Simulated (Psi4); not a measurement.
**UHF/3-21G run of CrF2 (SMILES [F][Cr][F])**

Aim: the vertical ionisation energy of CrF2 at UHF/3-21G, from 2 runs. 

The results are computed with Psi4 1.11.

## (1) The molecule

CrF2 has 3 atoms, charge 0, and is taken as a quintet. SMILES: `[F][Cr][F]`. The shape comes from GFN2-xTB, which is rough for such elements, and wasn't checked as a minimum.

Bond lengths: Cr1–F2 1.710 Å, Cr1–F3 1.710 Å. Angles: F2–Cr1–F3 179.9°.

## (2) Energy and forces at UHF/3-21G

crf2.xyz

```xyz
3
CrF2
Cr    -0.000950    -0.000550    -0.000020
F     -0.015480    -0.019470     1.710100
F      0.016430     0.020010    -1.710070
```

calc.py

```python
import psi4

psi4.set_memory('1600 MB')
psi4.set_num_threads(1)
psi4.set_output_file('run.log', False)

with open('crf2.xyz') as f:
    atoms = ''.join(f.readlines()[2:])
molecule = psi4.geometry('0 5\n' + atoms + 'symmetry c1\nno_reorient\nno_com')

options = {'reference': 'uhf', 'puream': True, 'e_convergence': 1e-09, 'd_convergence': 1e-08, 'scf_type': 'pk', 'maxiter': 200}
psi4.set_options(options)

e_tot, wfn = psi4.gradient("scf/3-21G", return_wfn=True)
psi4.oeprop(wfn, "MAYER_INDICES", "WIBERG_LOWDIN_INDICES", "QUADRUPOLE", title="SCF")
print('gradient / Eh bohr^-1')
print(e_tot.np.round(6))
print(f'energy = {wfn.energy():.10f} Eh')
```

Command:

```console
$ python calc.py
```

run.log:

```text
[...]
  Running in c1 symmetry.
[...]
  Nuclear repulsion =  146.196586741729220
[...]
  Multiplicity = 5
[...]
  Nalpha       = 23
  Nbeta        = 19
[...]
    Number of basis functions: 45
[...]
   @UHF iter   1: -1236.00557649824646   -2.07998e+00   1.12030e-02 ADIIS/DIIS
[...]
   @UHF iter  11: -1236.10102852300679   -1.59162e-12   4.08628e-09 DIIS
[...]
   @S^2 Observed:                6.003615714E+00
[...]
    Orbital Energies [Eh]
    ---------------------
    Alpha Occupied:
       1A   -219.040859     2A    -26.257047     3A    -26.007482
       4A    -26.007243     5A    -22.156497     6A    -22.152330
       7A    -22.152330     8A     -3.561979     9A     -2.367599
      10A     -2.367599    11A     -2.323679    12A     -1.438777
      13A     -1.411903    14A     -0.590726    15A     -0.590726
      16A     -0.575889    17A     -0.528262    18A     -0.528262
      19A     -0.497782    20A     -0.462022    21A     -0.462022
      22A     -0.403579    23A     -0.403579
    Alpha Virtual:
      24A      0.024340    25A      0.059451    26A      0.059451
[...]
  @UHF Final Energy: -1236.10102852300679
   => Energetics <=
    Nuclear Repulsion Energy =            146.1965867417292202
    One-Electron Energy =               -2003.7163905596519271
    Two-Electron Energy =                 621.4187752949160313
    Total Energy =                      -1236.1010285230067893
  UHF NO Occupations:
  HONO-2 :   21  A 1.0000000
  HONO-1 :   22  A 1.0000000
[...]
  -Total Gradient:
     Atom            X                  Y                   Z
    ------   -----------------  -----------------  -----------------
       1        0.000056286897     0.000032516147    -0.000019108595
       2        0.000701720234     0.000886744488    -0.078217695260
       3       -0.000758007131    -0.000919260634     0.078236803855
[...]
 Multipole Moments:
 ------------------------------------------------------------------------------------
     Multipole            Electronic (a.u.)      Nuclear  (a.u.)        Total (a.u.)
 ------------------------------------------------------------------------------------
 L = 1.  Multiply by 2.5417464519 to convert [e a0] to [Debye]
 Dipole X            :          0.0230245           -0.0269286           -0.0039041
 Dipole Y            :          0.0135139           -0.0157603           -0.0022465
 Dipole Z            :          0.0002813           -0.0003968           -0.0001155
 Magnitude           :                                                    0.0045058
 L = 2.  Multiply by 1.3450342976 to convert [e a0^2] to [Debye ang]
 Quadrupole XX       :        -14.4311668            0.0164549          -14.4147119
 Quadrupole XY       :         -0.0219802            0.0202979           -0.0016823
[...]
```

Standard output:

```text
gradient / Eh bohr^-1
[[ 5.6000e-05  3.3000e-05 -1.9000e-05]
 [ 7.0200e-04  8.8700e-04 -7.8218e-02]
 [-7.5800e-04 -9.1900e-04  7.8237e-02]]
energy = -1236.1010285230 Eh
```

Wall time 1.8 s (1 thread of Intel Xeon Platinum 8488C (Sapphire Rapids), shared host); peak memory 0.2 GiB.

## (3) The quartet cation at the same level

crf2.xyz is that of step 2.

run.py

```python
import numpy as np
from ase.calculators.psi4 import Psi4
from ase.io import read

mol = read('crf2.xyz')
calc = Psi4(atoms=mol, method='hf', basis='3-21G', memory='1600MB', num_threads=1, charge=1, multiplicity=4, label='calc', reference='uhf')
calc.psi4.set_options({'puream': True, 'e_convergence': 1e-09, 'd_convergence': 1e-08, 'scf_type': 'pk', 'maxiter': 200})
mol.calc = calc

forces = mol.get_forces()
print(f'energy: {mol.get_potential_energy():.6f} eV')
print('forces / eV A^-1')
print(np.round(forces, 5))
```

Command:

```console
$ python run.py
```

calc.dat:

```text
[...]
  Running in c1 symmetry.
[...]
  Nuclear repulsion =  146.196586741729220
[...]
  Multiplicity = 4
[...]
  Nalpha       = 22
  Nbeta        = 19
[...]
    Number of basis functions: 45
[...]
   @UHF iter   1: -1235.66597527280464   -1.74037e+00   1.08171e-02 ADIIS/DIIS
[...]
   @UHF iter  17: -1235.75057189266272    9.09495e-13   2.95213e-09 DIIS
[...]
   @S^2 Observed:                3.787258100E+00
[...]
    Orbital Energies [Eh]
    ---------------------
    Alpha Occupied:
       1A   -219.713739     2A    -26.920482     3A    -26.372037
       4A    -26.371805     5A    -22.820710     6A    -22.818415
       7A    -22.815274     8A     -4.109525     9A     -2.910674
      10A     -2.883252    11A     -2.834843    12A     -1.778952
      13A     -1.746857    14A     -1.061978    15A     -1.017577
      16A     -0.999794    17A     -0.914134    18A     -0.862615
      19A     -0.852757    20A     -0.813160    21A     -0.811379
      22A     -0.805863
    Alpha Virtual:
      23A     -0.308505    24A     -0.273393    25A     -0.132869
[...]
  @UHF Final Energy: -1235.75057189266272
   => Energetics <=
    Nuclear Repulsion Energy =            146.1965867417292202
    One-Electron Energy =               -1983.8028480234556810
    Two-Electron Energy =                 601.8556893890636275
    Total Energy =                      -1235.7505718926627196
  UHF NO Occupations:
  HONO-2 :   20  A 1.0000000
  HONO-1 :   21  A 1.0000000
[...]
 Multipole Moments:
 ------------------------------------------------------------------------------------
     Multipole            Electronic (a.u.)      Nuclear  (a.u.)        Total (a.u.)
 ------------------------------------------------------------------------------------
 L = 1.  Multiply by 2.5417464519 to convert [e a0] to [Debye]
 Dipole X            :         -0.0050609            0.0006888           -0.0043721
 Dipole Y            :         -0.0029098            0.0003964           -0.0025134
 Dipole Z            :         -0.0001582            0.0000169           -0.0001412
 Magnitude           :                                                    0.0050450
[...]
  -Total Gradient:
     Atom            X                  Y                   Z
    ------   -----------------  -----------------  -----------------
       1        0.000030886448     0.000013162884    -0.000015607841
       2       -0.000322175895    -0.000386085209     0.032884713530
       3        0.000291289447     0.000372922325    -0.032869105687
[...]
```

The script printed:

```text
energy: -33626.485842 eV
forces / eV A^-1
[[-1.5900e-03 -6.8000e-04  8.0000e-04]
 [ 1.6570e-02  1.9850e-02 -1.6910e+00]
 [-1.4980e-02 -1.9180e-02  1.6902e+00]]
```

Wall time 2 s (1 thread of Intel Xeon Platinum 8488C (Sapphire Rapids), shared host); peak memory 0.24 GiB.

## (4) Results

Level: UHF/3-21G.

| quantity | value |
| --- | --- |
| quintet CrF2: total energy | -1236.10103 Eh |
| quintet CrF2: dipole moment | 0.01 D |
| quintet CrF2: HOMO energy (highest over α and β) | -10.98 eV |
| quintet CrF2: LUMO energy (lowest over α and β) | 0.66 eV |
| quintet CrF2: ⟨S²⟩ | 6.004 |
| quintet CrF2: largest force on an atom | 4.024 eV/Å |
| quartet cation: total energy | -1235.75057 Eh |
| quartet cation: HOMO energy (highest over α and β) | -21.93 eV |
| quartet cation: LUMO energy (lowest over α and β) | -8.39 eV |
| quartet cation: ⟨S²⟩ | 3.787 |
| quartet cation: largest force on an atom | 1.691 eV/Å |
| vertical ionisation energy (to the quartet cation) | 9.536 eV |

**Reading.** The vertical ionisation energy comes to 9.54 eV (920 kJ/mol). The largest force (quintet CrF2) is 4.02 eV/Å: the shape isn't a stationary point for this species at this level.
